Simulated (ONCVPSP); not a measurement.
# Cu: generating and testing an ONCV potential

Do these settings give a usable potential? It is generated, then checked for transferability, scattering, ghosts and hardness.

Method: ONCVPSP 4.0.1, PBE, scalar-relativistic.

## (1) The design

Typed settings, in words:

| Item | Value |
| --- | --- |
| element | copper (Cu, Z = 29) |
| type | optimised norm-conserving Vanderbilt (ONCV) |
| frozen core | [Ne] |
| valence charge | 19 |
| reference configuration | 3s2 3p6 3d10 4s1 |
| partial waves | 3s+4s: rc 1.05 bohr, ncon 4, nbas 8, qcut 12.2 1/bohr, 2 projectors; 3p: rc 1.00 bohr, ncon 4, nbas 8, qcut 13.6 1/bohr, 2 projectors, debl 2.7 Ha; 3d: rc 0.75 bohr, ncon 4, nbas 8, qcut 13.5 1/bohr, local |
| local potential | the d channel |
| core correction | Teter function, fcfact 1.75, rcfact 1.55 |

The outer shells as boxes (Hund's rule for the drawing; the calculation is spin-unpolarised):

```
[Ne] core
3s [↑↓]
3p [↑↓][↑↓][↑↓]
3d [↑↓][↑↓][↑↓][↑↓][↑↓]
4s [↑ ]
```

## (2) Generating the potential

Input file Cu.dat:

```
# ATOM AND REFERENCE CONFIGURATION
# atsym  z   nc   nv     iexc    psfile
  Cu 29.00    3    4        4      upf
#
#   n    l    f
    1    0    2.00
    2    0    2.00
    2    1    6.00
    3    0    2.00
    3    1    6.00
    3    2   10.00
    4    0    1.00
#
# PSEUDOPOTENTIAL AND OPTIMIZATION
# lmax
    2
#
#   l,   rc,      ep,       ncon, nbas, qcut
    0    1.05    0.00    4    8   12.20
    1    1.00    0.00    4    8   13.60
    2    0.75    0.00    4    8   13.50
#
# LOCAL POTENTIAL
# lloc, lpopt,  rc(5),   dvloc0
    2    5    0.75    0.00
#
# VANDERBILT-KLEINMAN-BYLANDER PROJECTORs
# l, nproj, debl
    0    2    1.70
    1    2    2.70
    2    0    1.00
#
# MODEL CORE CHARGE
# icmod, fcfact, rcfact
    3    1.75    1.55
#
# LOG DERIVATIVE ANALYSIS
# epsh1, epsh2, depsh
   -6.00    5.00    0.04
#
# OUTPUT GRID
# rlmax, drl
    6.00    0.01
#
# TEST CONFIGURATIONS
# ncnf
    4
# nvcnf
#   n    l    f
    4
    3    0    2.00
    3    1    6.00
    3    2   10.00
    4    0    0.00
#
    4
    3    0    2.00
    3    1    6.00
    3    2    9.00
    4    0    0.00
#
    4
    3    0    2.00
    3    1    6.00
    3    2    8.00
    4    0    0.00
#
    4
    3    0    2.00
    3    1    6.00
    3    2    9.00
    4    0    1.00
#
```

Run with:

```console
$ oncvpsp.x < Cu.dat > Cu.out
```

The output, Cu.out (without the consistency checks and plot data):

```text
ONCVPSP  (Optimized Norm-Conservinng Vanderbilt PSeudopotential)
scalar-relativistic version 4.0.1

#   n    l    f        energy (Ha)
    1    0    2.00    -3.2527452E+02
    2    0    2.00    -3.9045224E+01
    2    1    6.00    -3.3698282E+01
    3    0    2.00    -4.2152924E+00
    3    1    6.00    -2.6512387E+00
    3    2   10.00    -1.8516466E-01
    4    0    1.00    -1.6941097E-01

Reference configufation results
  iterations    31
  all-electron total energy (Ha)   -1.65484922D+03

Begin loop to  construct optimized pseudo wave functions
and semi-local pseudopoentials for all angular momenta

Calculating optimized projector #   1

 for l=   0

    Fraction of norm inside rc  0.891775
    Optimizing pswf for qcut=  12.18 a_B^-1,  ecut=  74.21 Ha
    Residual kinetic energy error=  1.91D-06 Ha

    Energy error per electron        Cutoff
         Ha          eV             Ha
         0.01000     0.27211       41.45
         0.00100     0.02721       53.02
         0.00010     0.00272       61.97
         0.00001     0.00027       68.69

Calculating optimized projector #   2

 for l=   0

    Fraction of norm inside rc  0.023351
    Optimizing pswf for qcut=  12.18 a_B^-1,  ecut=  74.21 Ha
    Residual kinetic energy error=  5.65D-07 Ha

    Energy error per electron        Cutoff
         Ha          eV             Ha
         0.01000     0.27211       23.84
         0.00100     0.02721       42.65
         0.00010     0.00272       55.19
         0.00001     0.00027       64.56

   Wellstate for l =  1  n =  4
     eigenvalue =   0.0488
     asymptotic potential =   0.5488
     half-point radius =  6.8491

Calculating optimized projector #   1

 for l=   1

    Fraction of norm inside rc  0.815816
    Optimizing pswf for qcut=  13.62 a_B^-1,  ecut=  92.69 Ha
    Residual kinetic energy error=  1.24D-07 Ha

    Energy error per electron        Cutoff
         Ha          eV             Ha
         0.01000     0.27211       36.00
         0.00100     0.02721       45.42
         0.00010     0.00272       53.03
         0.00001     0.00027       59.32

Calculating optimized projector #   2

 for l=   1

    Fraction of norm inside rc  0.016463
    Optimizing pswf for qcut=  13.62 a_B^-1,  ecut=  92.69 Ha
    Residual kinetic energy error=  3.02D-08 Ha

    Energy error per electron        Cutoff
         Ha          eV             Ha
         0.01000     0.27211       21.61
         0.00100     0.02721       32.87
         0.00010     0.00272       42.43
         0.00001     0.00027       50.32

Calculating optimized projector #   1

 for l=   2

    Fraction of norm inside rc  0.408043
    Optimizing pswf for qcut=  13.52 a_B^-1,  ecut=  91.46 Ha
    Residual kinetic energy error=  1.35D-02 Ha

    Energy error per electron        Cutoff
         Ha          eV             Ha
         0.01000     0.27211       96.28
         0.00100     0.02721      372.72
         0.00010     0.00272      443.96

Construct Vanderbilt / Kleinmman-Bylander projectors

B matrix Hermiticity error, ll=   0
   1   2    4.3112E-04

  Orthonormal projector coefficients  3.9761E+01  1.6452E+01

B matrix Hermiticity error, ll=   1
   1   2    2.1782E-04

  Orthonormal projector coefficients -4.2357E+01  1.6798E+01

Model core correction analysis
  based on d2Exc/dn_idn_j

d2excae - all-electron derivatives

   -4.338144D-02   -4.014180D-02   -2.757816D-02   -1.541291D-03
   -4.014198D-02   -3.848482D-02   -2.725529D-02   -1.864240D-03
   -2.757852D-02   -2.725551D-02   -2.460790D-02   -7.274296D-03
   -1.541147D-03   -1.863896D-03   -7.272240D-03   -3.482237D-02

d2excps - pseudofunction derivatives with no core correction

   -4.432562D-02   -4.104891D-02   -3.044543D-02   -1.640029D-03
   -4.104898D-02   -3.919089D-02   -3.001562D-02   -1.916239D-03
   -3.044584D-02   -3.001579D-02   -2.629308D-02   -7.393196D-03
   -1.639729D-03   -1.915894D-03   -7.391141D-03   -3.482635D-02

rms 2nd derivative error    1.533171E-03

rmatch, rhocmatch    0.3458   85.1709

Teter function model core charge with specified parameters

d2excps - pseudofunction derivatives with core correction

   -4.051845D-02   -3.869483D-02   -2.893512D-02   -1.439028D-03
   -3.869488D-02   -3.747589D-02   -2.872870D-02   -1.792032D-03
   -2.893533D-02   -2.872886D-02   -2.522433D-02   -7.315882D-03
   -1.438871D-03   -1.791683D-03   -7.313827D-03   -3.481597D-02

rms 2nd derivative error    1.168367E-03

Pseudoatom total energy -197.033049

Diagnostic tests using Vanderbilt-Kleinman-Bylander pseudopotentials
  1 or more projectors used as specified by nproj input data

   l    rcore       rmatch      e in        delta e   norm test  slope test

   0   1.0520890   1.0840327  -4.2152924   0.0000029   1.0002173   1.0002182
   0   1.0520890   1.0840327  -0.1694110   0.0000080   1.0000844   1.0000700

   1   1.0029254   1.0333764  -2.6512387  -0.0003219   1.0004538   1.0003911
   1   1.0029254   1.0333764   0.0487613  -0.0008133   1.0000527   1.0000527

   2   0.7526024   0.7754530  -0.1851647   0.0000414   1.0000218   0.9999800

 Testing for bound ghosts
   n   l    E NL Schr. Eq   E Basis Diag.   E Cutoff

   1   0       -4.215289       -4.213112    237.98
   2   0       -0.169403        0.191835    237.98

   2   1       -2.651561       -2.650307    301.30

 Testing for highly-localized positive-energy ghosts
       l    <radius>/rc     E Basis Diag.   E Cutoff

       1        0.546694        6.748914    301.30  WARNING - GHOST(+)

Test configuration 0

   n   l     f        eae           eps        diff
   1   0  2.0000 -325.27451999
   2   0  2.0000  -39.04522397
   2   1  6.0000  -33.69828223
   3   0  2.0000   -4.21529237   -4.21528943    2.94D-06
   3   1  6.0000   -2.65123870   -2.65156060   -3.22D-04
   3   2 10.0000   -0.18516466   -0.18512329    4.14D-05
   4   0  1.0000   -0.16941097   -0.16940299    7.98D-06

    Total energies and differences
      AE_ref= -1.65484922D+03  AE_tst= -1.65484922D+03  dif=  0.00D+00
      PS_ref= -1.97033049D+02  PS_tst= -1.97033049D+02  dif= -1.11D-12
      PSP excitation error=  1.11D-12

Test configuration 1

   n   l     f        eae           eps        diff
   1   0  2.0000 -325.59186900
   2   0  2.0000  -39.35290449
   2   1  6.0000  -34.00678728
   3   0  2.0000   -4.53200588   -4.53155135    4.55D-04
   3   1  6.0000   -2.96913099   -2.96905577    7.52D-05
   3   2 10.0000   -0.50194273   -0.50186138    8.14D-05

    Total energies and differences
      AE_ref= -1.65484922D+03  AE_tst= -1.65454971D+03  dif=  3.00D-01
      PS_ref= -1.97033049D+02  PS_tst= -1.96733588D+02  dif=  2.99D-01
      PSP excitation error=  5.25D-05

Test configuration 2

   n   l     f        eae           eps        diff
   1   0  2.0000 -326.21755518
   2   0  2.0000  -39.99094519
   2   1  6.0000  -34.64342349
   3   0  2.0000   -5.15541721   -5.15589763   -4.80D-04
   3   1  6.0000   -3.58743895   -3.58820862   -7.70D-04
   3   2  9.0000   -1.08881248   -1.08903740   -2.25D-04

    Total energies and differences
      AE_ref= -1.65484922D+03  AE_tst= -1.65376575D+03  dif=  1.08D+00
      PS_ref= -1.97033049D+02  PS_tst= -1.95949539D+02  dif=  1.08D+00
      PSP excitation error= -4.08D-05

Test configuration 3

psatom: WARNING lschvkbb convergence error n,l,iter=   3   2   3
ea(ii),et,emin,emax -1.851233E-01 -2.036356E-01 -2.036356E-01 -2.036356E-01
run_config: WARNING for fully non-local PS atom, stg. 1
 WARNING no output for configuration 4

Test configuration 4

   n   l     f        eae           eps        diff
   1   0  2.0000 -325.81263456
   2   0  2.0000  -39.59730067
   2   1  6.0000  -34.24885343
   3   0  2.0000   -4.75494132   -4.75568790   -7.47D-04
   3   1  6.0000   -3.18662909   -3.18766383   -1.03D-03
   3   2  9.0000   -0.69298089   -0.69311070   -1.30D-04
   4   0  1.0000   -0.49961358   -0.49961257    1.01D-06

    Total energies and differences
      AE_ref= -1.65484922D+03  AE_tst= -1.65442365D+03  dif=  4.26D-01
      PS_ref= -1.97033049D+02  PS_tst= -1.96607486D+02  dif=  4.26D-01
      PSP excitation error=  8.17D-06
```

It took 3.1 s on 1 thread of Intel Xeon Platinum 8488C, shared host.

All-electron and pseudo partial waves u(r) = r·R(r), from the program's wave files:

```tsv
r (bohr)	3s AE	3s PS	3p AE	3p PS
0.053	0.1918	0.1065	-0.3552	0.0249
0.105	-0.4466	0.2162	-0.6341	0.0950
0.158	-0.7045	0.3370	-0.5924	0.2068
0.210	-0.5603	0.4657	-0.3337	0.3470
0.262	-0.2057	0.6025	0.0135	0.5066
0.315	0.2143	0.7454	0.3680	0.6761
0.368	0.5986	0.8845	0.6739	0.8385
0.420	0.8999	1.0092	0.9084	0.9794
0.473	1.1176	1.1158	1.0774	1.0941
0.525	1.2489	1.1937	1.1807	1.1723
0.578	1.3131	1.2423	1.2336	1.2157
0.630	1.3216	1.2577	1.2440	1.2256
0.683	1.2901	1.2425	1.2234	1.2093
0.735	1.2319	1.2012	1.1812	1.1729
0.788	1.1550	1.1382	1.1233	1.1193
0.840	1.0698	1.0620	1.0574	1.0557
0.893	0.9787	0.9760	0.9852	0.9845
0.945	0.8893	0.8885	0.9126	0.9121
0.998	0.8007	0.8005	0.8391	0.8387
1.050	0.7183	0.7182	0.7690	0.7687
1.102	0.6413	0.6412	0.7021	0.7018
1.155	0.5689	0.5688	0.6377	0.6374
1.208	0.5029	0.5028	0.5775	0.5772
1.260	0.4443	0.4442	0.5228	0.5225
1.313	0.3905	0.3904	0.4713	0.4710
1.365	0.3434	0.3433	0.4250	0.4248
```

Densities times 4π (e/bohr³); a dash where the program caps the true core:

```tsv
r (bohr)	pseudo valence	true core	model core
0.053	9.673	–	144.5
0.158	24.86	–	113
0.262	58.22	342.9	68.73
0.368	86.62	58.2	31.07
0.473	88.23	8.971	10.04
0.578	67.07	1.326	2.052
0.683	45.36	0.194	0.1951
0.788	29.88	0.02822	0.0009187
0.893	18.99	0.004111	0.003145
0.998	11.95	0.0006048	0.0006306
1.102	7.624	9.206e-05	4.066e-05
1.208	4.916	1.354e-05	0.0001196
1.313	3.265	2.092e-06	4.633e-06
```

## (3) Transferability, from the output's test configurations

1 test gave no usable energy difference (3s2 3p6 3d8 4s0).

Excitation and ionisation energies from 3s2 3p6 3d10 4s1, with the error of the potential.

| valence configuration | charge | ΔE all-electron (eV) | error AE − PS (meV) |
| --- | --- | --- | --- |
| 3s2 3p6 3d10 4s0 | +1 | 8.150 | +1.4 |
| 3s2 3p6 3d9 4s0 | +2 | 29.483 | -1.1 |
| 3s2 3p6 3d9 4s1 | +1 | 11.580 | +0.2 |

## (4) Does it scatter like the atom?

Taken from the files of the generation run. The phase is arctan(r·R′/R) of the radial function R, unwrapped, with energies in Ha. A pole is an energy at which the radial function vanishes at the test radius. The pseudo phase is shifted by a multiple of π to meet the all-electron one at the reference energy. Levels narrower than the energy grid can be missing from the poles. The last column is the largest difference on the grid between −0.5 and +0.5 Ha.

```tsv
channel	radius (bohr)	reference (Ha)	poles AE	poles PS	window around the reference with phases within 0.05 rad (Ha)	largest difference near zero (rad)
s	1.06	-0.17	-2.67	-2.67	the whole range	0.000
p	1.01	-2.65	-0.49	-0.49	the whole range	0.000
d	0.76	-0.19	none	none	the whole range	0.001
```

Phases (rad) along the scan:

```tsv
E (Ha)	d AE	d PS	s AE	s PS
-5.96	0.836	0.862	0.161	0.161
-5.40	0.759	0.787	-0.484	-0.484
-4.84	0.663	0.693	-0.983	-0.983
-4.28	0.541	0.573	-1.255	-1.255
-3.72	0.388	0.419	-1.409	-1.409
-3.16	0.196	0.225	-1.508	-1.508
-2.60	-0.030	-0.007	-1.579	-1.579
-2.04	-0.275	-0.260	-1.635	-1.635
-1.48	-0.513	-0.506	-1.682	-1.682
-0.92	-0.722	-0.720	-1.726	-1.726
-0.36	-0.894	-0.894	-1.768	-1.768
0.20	-1.031	-1.030	-1.811	-1.811
0.76	-1.139	-1.137	-1.858	-1.858
1.32	-1.227	-1.222	-1.912	-1.912
1.88	-1.298	-1.291	-1.976	-1.976
2.44	-1.357	-1.347	-2.056	-2.056
3.00	-1.407	-1.394	-2.161	-2.161
3.56	-1.451	-1.434	-2.305	-2.306
4.12	-1.489	-1.469	-2.510	-2.511
4.68	-1.524	-1.500	-2.797	-2.799
```

## (5) Convergence and ghost test

Read off the output, the cutoffs (Ha) at which the residual kinetic energy of the hardest occupied pseudo-wave falls to 1 and 0.1 mHa per electron: 373 Ha and 444 Ha.

The program's own ghost test: no bound ghost flagged; GHOST(+) flagged for p at 183.6 eV.

Cutoff (Ha) at which the first wave of each channel reaches a given error (Ha per electron):

```tsv
error	s	p	d
1.0e-02	41.4	36.0	96.3
3.2e-03	47.4	40.9	228.0
1.0e-03	53.0	45.4	372.7
3.2e-04	57.6	49.5	411.1
1.0e-04	62.0	53.0	444.0
3.2e-05	65.5	56.3	569.0
```

## (6) Summary of results

| quantity | value |
| --- | --- |
| cutoffs for 1 and 0.1 mHa per electron, occupied waves | 373 Ha and 444 Ha |
| bound ghosts | none found |
| GHOST(+) flags | p at 184 eV |
| largest test error (AE − PS) | +1.4 meV, for 3s2 3p6 3d10 4s0 (1 test unsolved) |
| largest phase difference near zero energy, channels read | 0.001 rad |
| rms error of d²Exc/dn², without and with the model core | 1.53 and 1.17 mHa |

What this shows: The worst unpolarised test, 3s2 3p6 3d10 4s0, is off by 1.4 meV on 8.2 eV; by total energies transferability rates as very good where solved. Of the tests 1 gave no usable energy difference, which is a warning in itself. By its cutoff, 373 Ha for the looser tolerance, it is very hard. At the looser tolerance the 3d wave is the slowest; 3s needs 53 Ha. The program's ghost test flags no bound state. Near zero energy the phases of the channels with partial waves agree within 0.001 rad. The program also flags highly localised states, GHOST(+) (p). These are tests on the free atom; a crystal test is still owed.
